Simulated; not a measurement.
# Si: what a guessed cell relaxes into, part 3 of 3

Aim: relax a trial structure of Si and see where it ends.

DFT PBE, scalar-relativistic, plane waves, PAW.

## Step 4: Relaxation on the finer mesh

The end of the coarse run is the new start.

input.yaml reads:

```yaml
crystal:
  lattice:
    - [2.371105931, 0.0, 0.0]
    - [0.0, 2.4437784033, 0.0]
    - [0.0, 0.0, 23.8]
  atoms:
    - { symbol: Si, position: [0.5, 0.5, 0.2941176471] }
  periodic: [true, true, false]
basis:
  ecutwfc: 420
kpoints:
  mp_grid: { grid: [24, 22, 1] }
hamiltonian:
  xc: pbe
scf:
  occupations: { method: gaussian, width: 0.1 }
output:
  forces: true
  stress: true
  eigenvalues: true
  write_density: true
  write_potential: true
  elf: true
  volumetric_format: npy
relax:
  adjacent_minimum: "off"
  f_tol: 0.01
  max_steps: 80
  cell: { stress_2d_tol: 0.02 }
```

Started as:

```sh
dft run input.yaml --threads 1 --pin off --max-ram 2048MiB --backend cpu --events-out ev --progress --plain --runs-dir out
```

Output, cut to the lines that bear on the results:

```text
Warning: RAYON_NUM_THREADS=1 ignored (pool sized by the plan → 1); use --threads N
[...]
Pseudopotentials: kind: paw
Pseudopotential: Si, paw, valence charge 4, recommended cutoff 420 eV (normal), Si.paw
Functional definition: PBE
[...]
Crystal: 1 atoms, lattice volume = 137.908 Å³
Basis set: ecut = 420 eV, 2649 PW (Γ), exchange–correlation on 32×36×320 points (8 copies of the dense FFT grid, shifted against one another)
[...]
  ° read free of the cell's end (the report's vacuum.weakly_bound_levels)
--- Relaxed structure (4 steps of the walk, 4 accepted, 1 SCFs on fresh bases) ---
  F+E_penalty+E_count = -634.91087106 eV   max|allowed force component| = 0.000e0 eV/Å   (the final SCF, on the basis selected at the relaxed cell)
  cell:  # Å, volume = 138.0737 Å³
    - [2.399318251254346, 0.0, 0.0]
    - [0.0, 2.4179433262811254, 0.0]
    - [0.0, 0.0, 23.8]
  atoms:
    - { symbol: Si, position: [0.5, 0.5, 0.2941176471] }
```

It took 96 s on 1 thread of Intel Xeon Platinum 8259CL at 2.50GHz (Skylake/Cascade Lake), shared host; peak memory 0.55 GiB.

Step by step:

| step | energy from step 1 (eV/cell) | largest force component (eV/Å) | area (Å²) |
| --- | --- | --- | --- |
| 1 | 0.0000 | 0.0000 | 5.794 |
| 2 | -0.0046 | 0.0000 | 5.797 |
| 3 | -0.0057 | 0.0000 | 5.801 |
| 4 | -0.0057 | 0.0000 | 5.801 |
| 5 | -0.0057 | 0.0000 | 5.801 |

Step 1 is the start. The plane-wave basis is chosen anew at step 5, where the geometry repeats and the energy can jump.

|  | before | after |
| --- | --- | --- |
| a (Å) | 2.371 | 2.399 |
| b (Å) | 2.444 | 2.418 |
| γ (°) | 90.0 | 90.0 |
| area (Å²/atom) | 5.79 | 5.80 |
| thickness between outermost nuclei (Å) | 0.00 | 0.00 |
| shortest distance (Å) | 2.371 | 2.399 |
| layer group | pmmm (No. 37) | pmmm (No. 37) |

Density in a lattice plane of the grid's cell (edges 2.40 and 23.80 Å, at 0.500 of the third edge), which holds Si.

Ten even steps from '0' (0.00 e/Å³) to '9' (0.48 e/Å³):
```
000000
000000
000000
000000
000000
000000
000000
000000
000000
000000
000000
000000
112221
995159
234443
000000
000000
000000
000000
000000
```
Columns run along the first of these edges and rows up along the second, over one cell in 6 and 20 even steps from the bottom left corner. Atoms in the plane (fractional): Si at (0.50, 0.29).

ELF in the same plane.

Ten even steps from '0' (0.00) to '9' (0.86):
```
000000
000000
000000
000000
000000
000000
000000
000000
000000
000000
000000
000000
557775
994549
678887
011111
000000
000000
000000
000000
```
Columns run along the first of these edges and rows up along the second, over one cell in 6 and 20 even steps from the bottom left corner. Atoms in the plane (fractional): Si at (0.50, 0.29).

Both are smooth fields of the valence electrons: close to the nuclei they are not physical.

Outside the cores ELF peaks at 0.87 on the Si–Si line, 1.2 Å from Si.

## Step 5: Variant: symmetry.detect false, mp_grid.grid [8, 7, 1]

input.yaml reads:

```yaml
crystal:
  lattice:
    - [2.3993182513, 0.0, 0.0]
    - [0.0, 2.4179433263, 0.0]
    - [0.0, 0.0, 23.8]
  atoms:
    - { symbol: Si, position: [0.5, 0.5, 0.2941176471] }
  periodic: [true, true, false]
  symmetry: { detect: false }
basis:
  ecutwfc: 420
kpoints:
  mp_grid: { grid: [8, 7, 1] }
hamiltonian:
  xc: pbe
scf:
  occupations: { method: gaussian, width: 0.1 }
output:
  forces: true
  eigenvalues: true
  stress: true
```

Started as:

```sh
dft run input.yaml --threads 1 --pin off --max-ram 2048MiB --backend cpu --events-out ev --progress --plain --runs-dir out
```

Output, cut to the lines that bear on the results:

```text
Warning: RAYON_NUM_THREADS=1 ignored (pool sized by the plan → 1); use --threads N
[...]
[... 3 set-up lines as earlier in the session ...]
[...]
Crystal: 1 atoms, lattice volume = 138.074 Å³
Basis set: ecut = 420 eV, 2643 PW (Γ), exchange–correlation on 36×36×320 points (8 copies of the dense FFT grid, shifted against one another)
[...]
--- Forces (eV/Å), atoms counted from 1 ---
  atom   1  Si     0.00000002     0.00000003    -0.00000271
[...]
--- 2D stress c σ (N/m, compression-positive) ---
        2.650053      -0.000000       0.000000
       -0.000000      -3.693157      -0.000000
        0.000000       0.000000       0.000000
  P = ½ c Tr σ = -0.5216 N/m
--- Band table (eV; the first three rows and the last of 29) ---
  k-point 0: bands = ["-16.4069", "-7.9886", "-1.6624 (-1.6625°)", "-0.2606 (-0.2771°)", "0.4036", "0.8987"]
[...]
  ° read free of the cell's end (the report's vacuum.weakly_bound_levels)
```

Wall time 5.3 s (1 thread of Intel Xeon Platinum 8259CL at 2.50GHz (Skylake/Cascade Lake), shared host); peak memory 0.4 GiB.

| run | ending | energy change | gap (eV) | force (eV/Å) | cycles | time |
| --- | --- | --- | --- | --- | --- | --- |
| step 4 | converged | 0 | 0.00 | 0.00 | - | 96 s |
| variant | converged | -15.2 meV/atom | 0.00 | 0.00 | 7 | 5.3 s |

Changing the use of symmetry and k-point mesh moves the energy by -15.2 meV/atom. Sampling errors of the energy have no fixed sign. Of the settings changed, the mesh is the one that moves energies this far. These settings are too coarse to quote as the system's properties.

## Step 6: Outcome

This closing draws on all 3 parts. Changes of volume or cell count from the first structure of part 1.

```
                              quantity                                value
symmetry at the end (tolerance 0.05 Å)          layer group p4/mmm (No. 61)
                          relaxed cell  a = 2.399 Å, b = 2.418 Å, γ = 90.0°
                                  area                         5.80 Å²/atom
    thickness between outermost nuclei                               0.00 Å
        energy over the standard state                        +0.90 eV/atom
                       gap on the mesh                         none (metal)
```

The symmetry goes from layer group pmmm (No. 37) to layer group p4/mmm (No. 61) (read at 0.05 Å; 0.001 Å gives pmmm (No. 37)), and the area per atom shrinks by 7.0 % from the first guess. It lies above the element's standard state, so it is metastable at best. No finished test with a distortion of lower symmetry is shown, so the end may be a saddle point.
